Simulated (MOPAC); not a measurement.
# C8H6S (benzo[b]thiophene): PM6

What is the vertical ionisation energy of C8H6S (benzo[b]thiophene) at PM6? 

The results are computed with MOPAC 23.2.5.

5 further runs of the same task are left out: 5 set aside as unsound or not needed.

**1. Starting point**

C8H6S: 15 atoms, total charge 0, spin state singlet. SMILES: `c1ccc2sccc2c1`. Geometry: optimised at PM6.

Bond lengths: C1–C2 1.409 Å, C2–C3 1.394 Å, C3–C4 1.393 Å, C4–S5 1.750 Å, S5–C6 1.760 Å, C6–C7 1.351 Å, C4–C8 1.415 Å, C7–C8 1.458 Å, C1–C9 1.392 Å, C8–C9 1.404 Å, C1–H10 1.089 Å, C2–H11 1.089 Å, C3–H12 1.088 Å, C6–H13 1.077 Å, C7–H14 1.082 Å, C9–H15 1.088 Å. Some angles: C1–C2–C3 120.9°, C2–C1–C9 121.1°, C2–C3–C4 117.8°, C3–C4–S5 128.1°, C3–C4–C8 122.2°, S5–C4–C8 109.7°, C4–S5–C6 92.7°, S5–C6–C7 111.5°, C6–C7–C8 113.5°, C4–C8–C7 112.5°.

**2. The harmonic vibrations at PM6**

job.mop

```
PM6 THERMO(200,600,200) FORCE AUX(PRECISION=6) THREADS=1
C8H6S

C     -0.553007 +1    -1.669368 +1     1.072248 +1
C      0.788900 +1    -1.913218 +1     0.719588 +1
C      1.512948 +1    -0.983721 +1    -0.026011 +1
C      0.865201 +1     0.189026 +1    -0.407605 +1
S      1.510055 +1     1.524234 +1    -1.336974 +1
C     -0.004390 +1     2.417738 +1    -1.261980 +1
C     -0.945462 +1     1.739471 +1    -0.570175 +1
C     -0.481865 +1     0.452983 +1    -0.063345 +1
C     -1.195066 +1    -0.495087 +1     0.687788 +1
H     -1.091988 +1    -2.415212 +1     1.655228 +1
H      1.262979 +1    -2.841353 +1     1.035659 +1
H      2.549420 +1    -1.169630 +1    -0.299961 +1
H     -0.081027 +1     3.380588 +1    -1.738318 +1
H     -1.956374 +1     2.078810 +1    -0.385603 +1
H     -2.231149 +1    -0.309280 +1     0.961374 +1
```

The run is started by

```bash
$ mopac job.mop
```

job.out:

```text
MOPAC v23.2.5
PM6 CALCULATION RESULTS
[...]
           Empirical Formula: C8 H6 S  =    15 atoms
      MOLECULAR POINT GROUP   :   Cs
[...]
 DIPOLE           X         Y         Z       TOTAL
 POINT-CHG.    -0.601    -0.460    -0.000     0.757
 HYBRID        -0.161    -0.013     0.000     0.162
 SUM           -0.763    -0.473    -0.000     0.898
          GRADIENT NORM =   0.02930
[...]
          ZERO POINT ENERGY      67.307 KCAL/MOL
[...]
 FREQUENCY           160.16         C  1 -- C  2         +14.1% (153.5%)      0.0%
[...]
 FREQUENCY           183.86         C  1 -- C  9         +10.7% (135.9%)      0.0%
[...]
 FREQUENCY          2757.47         C  9 -- H 15         +38.6% ( 62.8%)    100.0%
[...]
 FREQUENCY          2761.05         C  6 -- H 13         +57.7% ( 77.0%)     99.9%
[...]
 FREQUENCY          2765.03         C  1 -- H 10         +24.1% ( 49.7%)    100.0%
[...]
 FREQUENCY          2772.65         C  7 -- H 14         +52.5% ( 73.6%)    100.0%
[...]
   TEMP. (K)   PARTITION FUNCTION   H.O.F.    ENTHALPY  HEAT CAPACITY ENTROPY
                                   KCAL/MOL   CAL/MOLE    CAL/K/MOL  CAL/K/MOL
 298.00  VIB.     0.9817D+01                  2493.4281    21.3900    12.9061
         ROT.     0.4484D+06                   888.2803     2.9808    28.8413
         INT.     0.4402D+07                  3381.7084    24.3708    41.7474
         TRA.     0.1503D+28                  1480.4672     4.9680    40.5925
         TOT.                       41.608    4862.1755    29.3388    82.3399
 200.00  VIB.     0.2849D+01                   865.5843    11.8824     6.4083
         ROT.     0.2466D+06                   596.1613     2.9808    27.6526
[...]
           FORCE CONSTANT IN CARTESIAN COORDINATES (Millidynes/A)
    ATOM   CHEMICAL       X               Y               Z
   NUMBER   SYMBOL  FORCE CONSTANT  FORCE CONSTANT  FORCE CONSTANT
      1       C        9.677700        9.843894        2.221072
      2       C        9.615514        9.808551        2.212251
      3       C        9.777925       10.082401        2.174025
      4       C        9.365048        9.325174        1.729400
      5       S        4.356541        4.074417        0.408901
      6       C        7.162569       10.569922        1.600183
      7       C       10.943500        9.912781        2.096925
      8       C        9.891066       11.379091        2.239122
      9       C        9.634599       10.119061        2.199672
     10       H        1.646315        3.439562        0.365123
[...]
 * JOB ENDED NORMALLY *
[...]
```

Wall time 0.95 s (1 thread of Arm Neoverse N1, shared host).

**3. The doublet cation: a single-point energy at PM6**

run.mop

```
DISP UHF DOUBLET CHARGE=1 1SCF PM6 AUX(PRECISION=9) THREADS=1
job C8H6S

C     -0.553007 1    -1.669368 1     1.072248 1
C      0.788900 1    -1.913218 1     0.719588 1
C      1.512948 1    -0.983721 1    -0.026011 1
C      0.865201 1     0.189026 1    -0.407605 1
S      1.510055 1     1.524234 1    -1.336974 1
C     -0.004390 1     2.417738 1    -1.261980 1
C     -0.945462 1     1.739471 1    -0.570175 1
C     -0.481865 1     0.452983 1    -0.063345 1
C     -1.195066 1    -0.495087 1     0.687788 1
H     -1.091988 1    -2.415212 1     1.655228 1
H      1.262979 1    -2.841353 1     1.035659 1
H      2.549420 1    -1.169630 1    -0.299961 1
H     -0.081027 1     3.380588 1    -1.738318 1
H     -1.956374 1     2.078810 1    -0.385603 1
H     -2.231149 1    -0.309280 1     0.961374 1
```

The run is started by

```bash
$ mopac run.mop
```

run.out, shortened:

```text
MOPAC v23.2.5
PM6 CALCULATION RESULTS
[...]
           Empirical Formula: C8 H6 S  =    15 atoms
      MOLECULAR POINT GROUP   :   Cs
[...]
     SCF FIELD WAS ACHIEVED
[...]
                              SUM =        229.69820 KCAL/MOL = FINAL HEAT OF FORMATION
          TOTAL ENERGY            =      -1226.59620 EV
          ELECTRONIC ENERGY       =      -5846.92580 EV
          CORE-CORE REPULSION     =       4620.32960 EV
          COSMO AREA              =        160.22 SQUARE ANGSTROMS
          COSMO VOLUME            =        159.13 CUBIC ANGSTROMS
          IONIZATION POTENTIAL    =         13.908892 EV
          ALPHA SOMO LUMO (EV)    =        -13.909 -5.259
          BETA  SOMO LUMO (EV)    =        -14.227 -7.640
          NO. OF ALPHA ELECTRONS  =         22
          NO. OF BETA  ELECTRONS  =         21
          MOLECULAR WEIGHT        =        134.1954         POINT GROUP:  Cs
[...]
                             CARTESIAN COORDINATES
   1    C       -0.553007000    -1.669368000     1.072248000
[...]
              NET ATOMIC CHARGES AND DIPOLE CONTRIBUTIONS
  ATOM NO.   TYPE          CHARGE      No. of ELECS.   s-Pop       p-Pop       d-Pop
    1          C          -0.041577        4.0416     1.12046     2.92112
    2          C          -0.145961        4.1460     1.11639     3.02957
    3          C           0.004161        3.9958     1.10938     2.88645
    4          C          -0.274448        4.2744     1.11583     3.15862
    5          S           0.734121        5.2659     1.89346     3.20608     0.16634
    6          C          -0.376449        4.3764     1.14639     3.23006
    7          C           0.045057        3.9549     1.12521     2.82973
    8          C          -0.025448        4.0254     1.08976     2.93569
    9          C          -0.080225        4.0802     1.11644     2.96379
   10          H           0.183502        0.8165     0.81650
   11          H           0.190639        0.8094     0.80936
   12          H           0.174976        0.8250     0.82502
[...]
 DIPOLE           X         Y         Z       TOTAL
 POINT-CHG.     0.858     1.053    -0.859     1.607
 HYBRID        -0.113     0.165    -0.046     0.205
 SUM            0.746     1.218    -0.905     1.691
[...]
 * JOB ENDED NORMALLY *
[...]
```

Run time: 0.08 s. Hardware: 1 thread of Arm Neoverse N1, shared host.

**4. What came out**

At PM6:

| quantity | value |
| --- | --- |
| run 2, PM6: heat of formation | 41.6 kcal/mol |
| run 2, PM6: lowest harmonic wavenumber | 160 cm⁻¹ |
| run 2, PM6: highest harmonic wavenumber | 2773 cm⁻¹ |
| run 2, PM6: zero-point energy | 281.6 kJ/mol |
| doublet cation: total energy | -45.07658 Eh |
| doublet cation: HOMO energy (over α and β) | -13.91 eV |
| doublet cation: LUMO energy (over α and β) | -7.64 eV |
| doublet cation: heat of formation | 229.7 kcal/mol |
| doublet cation: ⟨S²⟩ | 0.851 |
| vertical ionisation energy (to the doublet cation) | 8.156 eV |

**Reading.** Removing an electron at fixed nuclei costs 8.16 eV (787 kJ/mol). All 39 modes (run 2, PM6) are real, so the shape is a minimum at this level. ⟨S²⟩ (doublet cation) is 0.85 where a pure doublet has 0.75: the reference is spin-contaminated.
